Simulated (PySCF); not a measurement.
**One shape, several levels: C6H15N (diisopropylamine)**

We compute a comparison of 4 runs (B3LYP/def2-SVP, M06-L/def2-SVP, PBE0/def2-SVP, r2SCAN/def2-SVP) of C6H15N (diisopropylamine). The job is set up through a Python script.

Program for the calculation: PySCF 2.14.0.

### Step 1. The structure to begin with

C6H15N: 22 atoms, total charge 0, spin state singlet. SMILES: `CC(C)NC(C)C`. The coordinates come from a PBE0-D4/def2-TZVP relaxation. This is one conformer, not always the lowest.

Some bond lengths: C1–C2 1.526 Å, C2–C3 1.518 Å, C2–N4 1.455 Å, N4–C5 1.454 Å, C5–C6 1.519 Å, C5–C7 1.518 Å, C1–H8 1.095 Å, C1–H9 1.093 Å, C1–H10 1.092 Å, C2–H11 1.096 Å, C3–H12 1.092 Å, C3–H13 1.091 Å, C3–H14 1.096 Å, N4–H15 1.014 Å, C5–H16 1.104 Å, C6–H17 1.093 Å. Some angles: C1–C2–C3 110.8°, C1–C2–N4 114.7°, C3–C2–N4 108.1°, C2–N4–C5 118.0°, N4–C5–C6 110.7°, N4–C5–C7 108.2°, C6–C5–C7 110.8°, C1–C2–H11 108.1°, C3–C2–H11 107.7°, N4–C2–H11 107.1°.

### Step 2. A single-point energy at B3LYP/def2-SVP (run 1)

run.py reads:

```python
from pyscf import gto, dft

molecule = gto.M(
    atom=[
    ('C', (-1.479160, -1.382280, -0.494720)),
    ('C', (0.023570, -1.214920, -0.287650)),
    ('C', (0.625290, -2.461660, 0.335390)),
    ('N', (0.402070, -0.072220, 0.530360)),
    ('C', (-0.057270, 1.244400, 0.118440)),
    ('C', (0.548750, 1.629470, -1.220350)),
    ('C', (0.336850, 2.240600, 1.193910)),
    ('H', (-1.985490, -1.523430, 0.465930)),
    ('H', (-1.690840, -2.255850, -1.116830)),
    ('H', (-1.923770, -0.513510, -0.984810)),
    ('H', (0.489490, -1.075480, -1.269810)),
    ('H', (0.433120, -3.342560, -0.280750)),
    ('H', (1.703280, -2.345630, 0.458600)),
    ('H', (0.188370, -2.647190, 1.322820)),
    ('H', (0.112360, -0.241980, 1.487550)),
    ('H', (-1.155950, 1.284740, 0.013800)),
    ('H', (1.639420, 1.575070, -1.167520)),
    ('H', (0.213800, 0.973830, -2.026860)),
    ('H', (0.262230, 2.649420, -1.486410)),
    ('H', (-0.104890, 1.974390, 2.158830)),
    ('H', (-0.004400, 3.245890, 0.937800)),
    ('H', (1.423220, 2.258910, 1.312290)),
],
    charge=0,
    basis='def2-svp',
    max_memory=1860,
    verbose=3,
)

ks = dft.RKS(molecule)
ks.xc = 'b3lyp'
ks.grids.level = 5
ks.conv_tol = 1e-10
ks.kernel()
if not ks.converged:
    ks = ks.newton().run(ks.mo_coeff, ks.mo_occ)

energy = ks.e_tot
print('E(%s) = %.9f' % ('B3LYP', energy))
```

Started as:

```sh
$ OMP_NUM_THREADS=1 python run.py
```

Log:

```text
converged SCF energy = -292.213123224721
E(B3LYP) = -292.213123225
```

Run time: 86 s. Hardware: 1 thread of Intel Xeon at 2.70GHz, shared host; peak memory 1.5 GiB.

### Step 3. A single-point energy at M06-L/def2-SVP (run 2)

geometry.xyz reads:

```xyz
22

C     -1.479160    -1.382280    -0.494720
C      0.023570    -1.214920    -0.287650
C      0.625290    -2.461660     0.335390
N      0.402070    -0.072220     0.530360
C     -0.057270     1.244400     0.118440
C      0.548750     1.629470    -1.220350
C      0.336850     2.240600     1.193910
H     -1.985490    -1.523430     0.465930
H     -1.690840    -2.255850    -1.116830
H     -1.923770    -0.513510    -0.984810
H      0.489490    -1.075480    -1.269810
H      0.433120    -3.342560    -0.280750
H      1.703280    -2.345630     0.458600
H      0.188370    -2.647190     1.322820
H      0.112360    -0.241980     1.487550
H     -1.155950     1.284740     0.013800
H      1.639420     1.575070    -1.167520
H      0.213800     0.973830    -2.026860
H      0.262230     2.649420    -1.486410
H     -0.104890     1.974390     2.158830
H     -0.004400     3.245890     0.937800
H      1.423220     2.258910     1.312290
```

input.py reads:

```python
from pyscf import gto, dft

mol = gto.M(
    atom='geometry.xyz',
    basis='def2-svp',
    charge=0,
    max_memory=1860,
    spin=0,
    verbose=3,
)

mf = dft.RKS(mol, xc='m06-l')
mf.conv_tol = 1e-10
mf.grids.level = 5
mf.kernel()
if not mf.converged:
    mf = mf.newton().run(mf.mo_coeff, mf.mo_occ)

energy = mf.e_tot
print('E(%s) = %.9f' % ('M06-L', energy))
```

Started as:

```sh
$ OMP_NUM_THREADS=1 python input.py
```

Log:

```text
converged SCF energy = -292.16744301664
E(M06-L) = -292.167443017
```

Run time: 2.8 min. Hardware: 1 thread of Intel Xeon at 2.70GHz, shared host; peak memory 1.6 GiB.

Run 3 isn't shown in full; the table further down has it.

### Step 4. The energy at r2SCAN/def2-SVP (run 4)

input.py reads:

```python
# diisopropylamine
from pyscf import gto, dft

system = gto.M(
    atom='''
C     -2.795207    -2.612131    -0.934885
C      0.044541    -2.295866    -0.543580
C      1.181627    -4.651863     0.633795
N      0.759802    -0.136476     1.002235
C     -0.108225     2.351575     0.223819
C      1.036987     3.079252    -2.306127
C      0.636554     4.234120     2.256163
H     -3.752032    -2.878865     0.880480
H     -3.195225    -4.262939    -2.110503
H     -3.635398    -0.970393    -1.861021
H      0.925002    -2.032363    -2.399593
H      0.818478    -6.316523    -0.530541
H      3.218733    -4.432598     0.866628
H      0.355968    -5.002464     2.499768
H      0.212330    -0.457276     2.811062
H     -2.184429     2.427807     0.026078
H      3.098055     2.976451    -2.206293
H      0.404023     1.840272    -3.830210
H      0.495543     5.006678    -2.808908
H     -0.198213     3.731056     4.079597
H     -0.008315     6.133843     1.772185
H      2.689496     4.268721     2.479869
''',
    verbose=3,
    max_memory=1860,
    unit='bohr',
    basis='def2-svp',
    charge=0,
    spin=0,
)

calc0 = dft.RKS(system)
calc0.xc = 'r2scan'
calc0.conv_tol = 1e-10
calc0.grids.level = 5
calc0.kernel()
if not calc0.converged:
    calc0 = calc0.newton().run(calc0.mo_coeff, calc0.mo_occ)

e_tot = calc0.e_tot
print('E(%s) = %.9f' % ('R2SCAN', e_tot))
```

Started as:

```sh
$ OMP_NUM_THREADS=1 python input.py
```

Log:

```text
converged SCF energy = -292.020315662283
E(R2SCAN) = -292.020315662
```

Run time: 2.7 min. Hardware: 1 thread of Intel Xeon at 2.70GHz, shared host; peak memory 1.6 GiB.

### Step 5. All runs side by side

```tsv
run	level	energy (Eh)	dipole moment (D)	HOMO energy (eV)	LUMO energy (eV)	wall time
1	B3LYP/def2-SVP	-292.213123	0.79	-5.86	1.33	86 s
2	M06-L/def2-SVP	-292.167443	0.78	-4.97	1.69	2.8 min
3	PBE0/def2-SVP	-291.855789	0.81	-6.11	1.66	85 s
4	r2SCAN/def2-SVP	-292.020316	0.78	-4.96	1.42	2.7 min
```

### Step 6. Outcome

| quantity | value |
| --- | --- |
| run 4: total energy | -292.02032 Eh |
| run 4: dipole moment | 0.78 D |
| run 4: HOMO energy | -4.96 eV |
| run 4: LUMO energy | 1.42 eV |
| run 4: HOMO–LUMO gap | 6.38 eV |

In words: The dipole moment (its size) runs from 0.78 D (M06-L/def2-SVP) to 0.81 D (PBE0/def2-SVP). The HOMO–LUMO gap runs from 6.38 eV (r2SCAN/def2-SVP) to 7.77 eV (PBE0/def2-SVP). Totals of different functionals can't be ranked against each other. All runs together took 8.4 min, the longest 2.8 min.
